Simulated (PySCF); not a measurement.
# BFH4N2: core binding energies at several levels of theory, part 2 of 2

PySCF 2.14.0. Atoms count from 0. The steps go on from the part before.

## Step 8: X-ray photoelectron lines: SCAN, X2C

Job settings and geometry (Å):

```
{"job": {"kind": "xps", "basis": "pcX-1"}, "charge": 0, "multiplicity": 1}
N      1.118785    -0.313563    -0.532171
B      0.017438     0.436154    -0.063927
N     -1.114847    -0.113961     0.575978
F      0.050809     1.774455    -0.240572
H      1.899256     0.136005    -0.987492
H      1.200753    -1.315424    -0.455892
H     -1.245790    -1.096709     0.758706
H     -1.873809     0.473057     0.889060
```

Method: delta-SCF UKS SCAN, pcX-1 on the ionised atom, pcseg-1 elsewhere, spin-free X2C.

Standard output:

```text
ground state, core basis on atom 0 (N), 86 functions
  cycle   1  E = -236.68248712  |g| = 6.77e-01
  cycle   2  E = -236.60232802  |g| = 9.54e-01
  cycle   3  E = -236.77000915  |g| = 6.70e-02
  cycle   4  E = -236.77065315  |g| = 3.00e-02
  cycle   5  E = -236.77080176  |g| = 8.31e-03
  cycle   6  E = -236.77081424  |g| = 1.99e-03
  cycle   7  E = -236.77081581  |g| = 4.36e-04
  E(ground) = -236.77160436 Eh
hole in N 1s of atom 0
  cycle   1  E = -221.21452675  |g| = 1.85e+00
  cycle   2  E = -220.82485803  |g| = 1.88e+00
  cycle   3  E = -221.83806876  |g| = 3.80e-01
  cycle   4  E = -221.86428298  |g| = 2.34e-01
  cycle   5  E = -221.88544836  |g| = 2.53e-02
  cycle   6  E = -221.88572237  |g| = 4.53e-03
  cycle   7  E = -221.88573151  |g| = 2.50e-03
  cycle   8  E = -221.88573329  |g| = 1.46e-03
  cycle   9  E = -221.88573445  |g| = 4.92e-04
  E(ion) = -221.88651909 Eh   <S^2> = 0.7627   hole on atom = 1.000   binding energy = 405.044 eV
ground state, core basis on atom 1 (B), 86 functions
  cycle   1  E = -236.77113871  |g| = 3.58e-02
  cycle   2  E = -236.77084714  |g| = 4.72e-02
  cycle   3  E = -236.77132534  |g| = 7.13e-03
  cycle   4  E = -236.77133502  |g| = 2.25e-03
  cycle   5  E = -236.77133626  |g| = 4.03e-04
  E(ground) = -236.77543050 Eh
hole in B 1s of atom 1
  cycle   1  E = -229.13562333  |g| = 1.17e+00
  cycle   2  E = -228.66056659  |g| = 1.44e+00
  cycle   3  E = -229.43373264  |g| = 4.09e-01
  cycle   4  E = -229.49956072  |g| = 1.46e-01
  cycle   5  E = -229.50818457  |g| = 3.01e-02
  cycle   6  E = -229.50841455  |g| = 2.08e-02
  cycle   7  E = -229.50857911  |g| = 9.10e-03
  cycle   8  E = -229.50864206  |g| = 2.60e-03
  cycle   9  E = -229.50865242  |g| = 2.89e-03
  cycle  10  E = -229.50865819  |g| = 1.23e-03
  cycle  11  E = -229.50865970  |g| = 1.42e-04
  E(ion) = -229.51557388 Eh   <S^2> = 0.7803   hole on atom = 1.000   binding energy = 197.551 eV
ground state, core basis on atom 3 (F), 86 functions
  cycle   1  E = -236.76730552  |g| = 4.10e-02
  cycle   2  E = -236.76725857  |g| = 3.24e-02
  cycle   3  E = -236.76736835  |g| = 1.46e-02
  cycle   4  E = -236.76739219  |g| = 3.46e-03
  cycle   5  E = -236.76739369  |g| = 3.86e-04
  E(ground) = -236.77291549 Eh
hole in F 1s of atom 3
  cycle   1  E = -210.45833229  |g| = 2.57e+00
  cycle   2  E = -210.49035408  |g| = 2.02e+00
  cycle   3  E = -211.28385191  |g| = 3.07e-01
  cycle   4  E = -211.29424182  |g| = 2.08e-01
  cycle   5  E = -211.31441745  |g| = 1.67e-02
  cycle   6  E = -211.31452753  |g| = 2.93e-03
  cycle   7  E = -211.31452998  |g| = 1.74e-03
  cycle   8  E = -211.31453132  |g| = 6.64e-04
  cycle   9  E = -211.31453202  |g| = 2.87e-04
  E(ion) = -211.32711816 Eh   <S^2> = 0.7558   hole on atom = 1.000   binding energy = 692.415 eV
```

Wall time 5.6 s (1 thread of Arm Neoverse V2, shared host); peak memory 0.41 GiB.

Binding energies by hole, beside the orbital energy of the ground state; the difference holds orbital relaxation and, for a density functional, its self-interaction error:

| hole | stands for | environment | ΔSCF (eV) | −ε (eV) | ⟨S²⟩ |
| --- | --- | --- | --- | --- | --- |
| N1s on N0 | N0, N2 | nitrogen bonded to B, 2 H | 405.04 | 385.1 | 0.763 |
| B1s on B1 | B1 | boron bonded to F, 2 N | 197.55 | 180.8 | 0.780 |
| F1s on F3 | F3 | fluorine bonded to B | 692.42 | 665.4 | 0.756 |

Each hole run stands for the others of its class of like atoms.

## Step 9: Core holes by ΔSCF: SCAN, X2C

Settings changed since step 8:

```diff
@@ -1,2 +1,2 @@
-{"job": {"kind": "xps", "basis": "pcX-1"}, "charge": 0, "multiplicity": 1}
+{"job": {"kind": "xps", "basis": "def2-TZVP"}, "charge": 0, "multiplicity": 1}
 N      1.118785    -0.313563    -0.532171
```

Level: delta-SCF UKS SCAN, def2-TZVP on the ionised atom, pcseg-1 elsewhere, spin-free X2C.

Standard output:

```text
ground state, core basis on atom 0 (N), 93 functions
  cycle   1  E = -236.70910859  |g| = 6.87e-01
  cycle   2  E = -236.61704391  |g| = 9.87e-01
  cycle   3  E = -236.80062348  |g| = 6.32e-02
  cycle   4  E = -236.80119189  |g| = 2.90e-02
  cycle   5  E = -236.80134437  |g| = 7.54e-03
  cycle   6  E = -236.80135572  |g| = 1.86e-03
  cycle   7  E = -236.80135642  |g| = 5.94e-04
  cycle   8  E = -236.80135582  |g| = 3.27e-04
  E(ground) = -236.80276173 Eh
hole in N 1s of atom 0
  cycle   1  E = -221.23999196  |g| = 1.80e+00
  cycle   2  E = -220.87892372  |g| = 1.72e+00
  cycle   3  E = -221.83481067  |g| = 4.21e-01
  cycle   4  E = -221.87623928  |g| = 2.37e-01
  cycle   5  E = -221.89805120  |g| = 2.05e-02
  cycle   6  E = -221.89824541  |g| = 4.30e-03
  cycle   7  E = -221.89825403  |g| = 2.54e-03
  cycle   8  E = -221.89825658  |g| = 1.51e-03
  cycle   9  E = -221.89825751  |g| = 4.79e-04
  E(ion) = -221.89915622 Eh   <S^2> = 0.7623   hole on atom = 1.000   binding energy = 405.548 eV
ground state, core basis on atom 1 (B), 93 functions
  cycle   1  E = -236.79148024  |g| = 3.73e-02
  cycle   2  E = -236.79132367  |g| = 4.57e-02
  cycle   3  E = -236.79172239  |g| = 9.44e-03
  cycle   4  E = -236.79173368  |g| = 2.81e-03
  cycle   5  E = -236.79173484  |g| = 3.71e-04
  E(ground) = -236.79589420 Eh
hole in B 1s of atom 1
  cycle   1  E = -229.15519944  |g| = 1.15e+00
  cycle   2  E = -228.71630632  |g| = 1.35e+00
  cycle   3  E = -229.43677549  |g| = 4.32e-01
  cycle   4  E = -229.51284649  |g| = 1.29e-01
  cycle   5  E = -229.51995600  |g| = 2.16e-02
  cycle   6  E = -229.52013408  |g| = 1.39e-02
  cycle   7  E = -229.52021630  |g| = 5.94e-03
  cycle   8  E = -229.52026029  |g| = 2.13e-03
  cycle   9  E = -229.52027125  |g| = 1.30e-03
  cycle  10  E = -229.52027202  |g| = 1.44e-03
  cycle  11  E = -229.52027356  |g| = 1.40e-04
  E(ion) = -229.52794371 Eh   <S^2> = 0.7741   hole on atom = 1.000   binding energy = 197.771 eV
ground state, core basis on atom 3 (F), 93 functions
  cycle   1  E = -236.82789124  |g| = 6.59e-02
  cycle   2  E = -236.82703926  |g| = 9.79e-02
  cycle   3  E = -236.82830551  |g| = 1.14e-02
  cycle   4  E = -236.82832467  |g| = 2.68e-03
  cycle   5  E = -236.82832485  |g| = 4.04e-04
  E(ground) = -236.83371351 Eh
hole in F 1s of atom 3
  cycle   1  E = -210.50898878  |g| = 2.46e+00
  cycle   2  E = -210.57199865  |g| = 1.79e+00
  cycle   3  E = -211.31473799  |g| = 3.42e-01
  cycle   4  E = -211.33506415  |g| = 2.07e-01
  cycle   5  E = -211.35489056  |g| = 2.01e-02
  cycle   6  E = -211.35503993  |g| = 2.77e-03
  cycle   7  E = -211.35504223  |g| = 2.03e-03
  cycle   8  E = -211.35504365  |g| = 8.13e-04
  cycle   9  E = -211.35504373  |g| = 2.49e-04
  E(ion) = -211.36818213 Eh   <S^2> = 0.7556   hole on atom = 1.000   binding energy = 692.952 eV
```

Wall time 6.5 s (1 thread of Arm Neoverse V2, shared host); peak memory 0.41 GiB.

Binding energies by hole, beside the orbital energy of the ground state; the difference holds orbital relaxation and, for a density functional, its self-interaction error:

| hole | stands for | environment | ΔSCF (eV) | −ε (eV) | ⟨S²⟩ |
| --- | --- | --- | --- | --- | --- |
| N1s on N0 | N0, N2 | nitrogen bonded to B, 2 H | 405.55 | 385.3 | 0.762 |
| B1s on B1 | B1 | boron bonded to F, 2 N | 197.77 | 180.9 | 0.774 |
| F1s on F3 | F3 | fluorine bonded to B | 692.95 | 665.8 | 0.756 |

Each hole run stands for the others of its class of like atoms.

## Step 10: Core-electron binding energies: SCAN, non-relativistic

Settings changed since step 9:

```diff
@@ -1,2 +1,2 @@
-{"job": {"kind": "xps", "basis": "def2-TZVP"}, "charge": 0, "multiplicity": 1}
+{"job": {"kind": "xps", "x2c": false}, "charge": 0, "multiplicity": 1}
 N      1.118785    -0.313563    -0.532171
```

Level: delta-SCF UKS SCAN, pcX-2 on the ionised atom, pcseg-1 elsewhere, non-relativistic.

Standard output:

```text
ground state, core basis on atom 0 (N), 107 functions
  cycle   1  E = -236.56714694  |g| = 6.80e-01
  cycle   2  E = -236.47760894  |g| = 9.76e-01
  cycle   3  E = -236.65641849  |g| = 6.12e-02
  cycle   4  E = -236.65687043  |g| = 3.39e-02
  cycle   5  E = -236.65707748  |g| = 8.42e-03
  cycle   6  E = -236.65709189  |g| = 2.48e-03
  cycle   7  E = -236.65709255  |g| = 6.39e-04
  cycle   8  E = -236.65709264  |g| = 3.38e-04
  E(ground) = -236.65802334 Eh
hole in N 1s of atom 0
  cycle   1  E = -221.10062116  |g| = 1.85e+00
  cycle   2  E = -220.69817981  |g| = 1.92e+00
  cycle   3  E = -221.73442043  |g| = 3.71e-01
  cycle   4  E = -221.75700970  |g| = 2.40e-01
  cycle   5  E = -221.77931658  |g| = 2.60e-02
  cycle   6  E = -221.77960374  |g| = 4.26e-03
  cycle   7  E = -221.77961347  |g| = 1.95e-03
  cycle   8  E = -221.77961536  |g| = 9.21e-04
  cycle   9  E = -221.77961531  |g| = 6.42e-04
  cycle  10  E = -221.77961516  |g| = 1.70e-04
  E(ion) = -221.78016575 Eh   <S^2> = 0.7632   hole on atom = 1.000   binding energy = 404.847 eV
ground state, core basis on atom 1 (B), 107 functions
  cycle   1  E = -236.64379823  |g| = 4.73e-02
  cycle   2  E = -236.64363142  |g| = 4.74e-02
  cycle   3  E = -236.64402259  |g| = 1.53e-02
  cycle   4  E = -236.64405685  |g| = 5.15e-03
  cycle   5  E = -236.64406237  |g| = 4.60e-04
  E(ground) = -236.64849560 Eh
hole in B 1s of atom 1
  cycle   1  E = -229.00833623  |g| = 1.17e+00
  cycle   2  E = -228.49847159  |g| = 1.49e+00
  cycle   3  E = -229.31279308  |g| = 4.07e-01
  cycle   4  E = -229.37676415  |g| = 1.48e-01
  cycle   5  E = -229.38540344  |g| = 2.90e-02
  cycle   6  E = -229.38562210  |g| = 1.95e-02
  cycle   7  E = -229.38575126  |g| = 1.07e-02
  cycle   8  E = -229.38581842  |g| = 2.51e-03
  cycle   9  E = -229.38583078  |g| = 1.54e-03
  cycle  10  E = -229.38583192  |g| = 1.75e-03
  cycle  11  E = -229.38583508  |g| = 1.70e-04
  E(ion) = -229.39269255 Eh   <S^2> = 0.7804   hole on atom = 1.000   binding energy = 197.440 eV
ground state, core basis on atom 3 (F), 107 functions
  cycle   1  E = -236.68395015  |g| = 6.78e-02
  cycle   2  E = -236.68352128  |g| = 7.11e-02
  cycle   3  E = -236.68410548  |g| = 2.54e-02
  cycle   4  E = -236.68418519  |g| = 3.23e-03
  cycle   5  E = -236.68418771  |g| = 4.78e-04
  E(ground) = -236.68985809 Eh
hole in F 1s of atom 3
  cycle   1  E = -210.39001488  |g| = 2.57e+00
  cycle   2  E = -210.42406843  |g| = 2.06e+00
  cycle   3  E = -211.23239707  |g| = 3.04e-01
  cycle   4  E = -211.24066552  |g| = 2.09e-01
  cycle   5  E = -211.26088168  |g| = 2.02e-02
  cycle   6  E = -211.26105453  |g| = 3.63e-03
  cycle   7  E = -211.26105708  |g| = 2.16e-03
  cycle   8  E = -211.26105820  |g| = 8.63e-04
  cycle   9  E = -211.26105871  |g| = 3.55e-04
  E(ion) = -211.27411421 Eh   <S^2> = 0.7561   hole on atom = 1.000   binding energy = 691.598 eV
```

Wall time 7.1 s (1 thread of Arm Neoverse V2, shared host); peak memory 0.41 GiB.

The holes in one table. −ε is the ground-state orbital energy:

| hole | stands for | environment | ΔSCF (eV) | −ε (eV) | ⟨S²⟩ |
| --- | --- | --- | --- | --- | --- |
| N1s on N0 | N0, N2 | nitrogen bonded to B, 2 H | 404.85 | 385.2 | 0.763 |
| B1s on B1 | B1 | boron bonded to F, 2 N | 197.44 | 180.9 | 0.780 |
| F1s on F3 | F3 | fluorine bonded to B | 691.60 | 665.2 | 0.756 |

Each hole run stands for the others of its class of like atoms.

## Step 11: What came out

The summary covers parts 1 to 2.

| quantity | value |
| --- | --- |
| point group | C2v |
| rotational constants (main isotopes) | 9.71, 8.93, 4.65 GHz |
| N1s binding energies, SCAN/pcX-2 | N0 405.06 eV |
| B1s binding energies, SCAN/pcX-2 | B1 197.48 eV |
| F1s binding energies, SCAN/pcX-2 | F3 692.24 eV |
| N1s binding energies, B3LYP/pcX-2 | N0 405.01 eV |
| B1s binding energies, B3LYP/pcX-2 | B1 197.84 eV |
| F1s binding energies, B3LYP/pcX-2 | F3 691.96 eV |
| N1s binding energies, PBE0/pcX-2 | N0 404.52 eV |
| B1s binding energies, PBE0/pcX-2 | B1 197.12 eV |
| F1s binding energies, PBE0/pcX-2 | F3 691.34 eV |
| N1s binding energies, PBE/pcX-2 | N0 404.14 eV |
| B1s binding energies, PBE/pcX-2 | B1 196.49 eV |
| F1s binding energies, PBE/pcX-2 | F3 691.04 eV |
| N1s binding energies, HF/pcX-2 | N0 404.78 eV |
| B1s binding energies, HF/pcX-2 | B1 198.10 eV |
| F1s binding energies, HF/pcX-2 | F3 691.56 eV |
| N1s binding energies, SCAN/pcX-1 | N0 405.04 eV |
| B1s binding energies, SCAN/pcX-1 | B1 197.55 eV |
| F1s binding energies, SCAN/pcX-1 | F3 692.42 eV |
| N1s binding energies, SCAN/def2-TZVP | N0 405.55 eV |
| B1s binding energies, SCAN/def2-TZVP | B1 197.77 eV |
| F1s binding energies, SCAN/def2-TZVP | F3 692.95 eV |
| N1s binding energies, SCAN/pcX-2, non-relativistic | N0 404.85 eV |
| B1s binding energies, SCAN/pcX-2, non-relativistic | B1 197.44 eV |
| F1s binding energies, SCAN/pcX-2, non-relativistic | F3 691.60 eV |

The optimisation took 11 steps and gained 0.097 eV; among the close pairs (by a distance rule), N0–H5 changed most, from 0.968 to 1.008 Å. No frequency check was run at this level, so the end point may be a saddle.
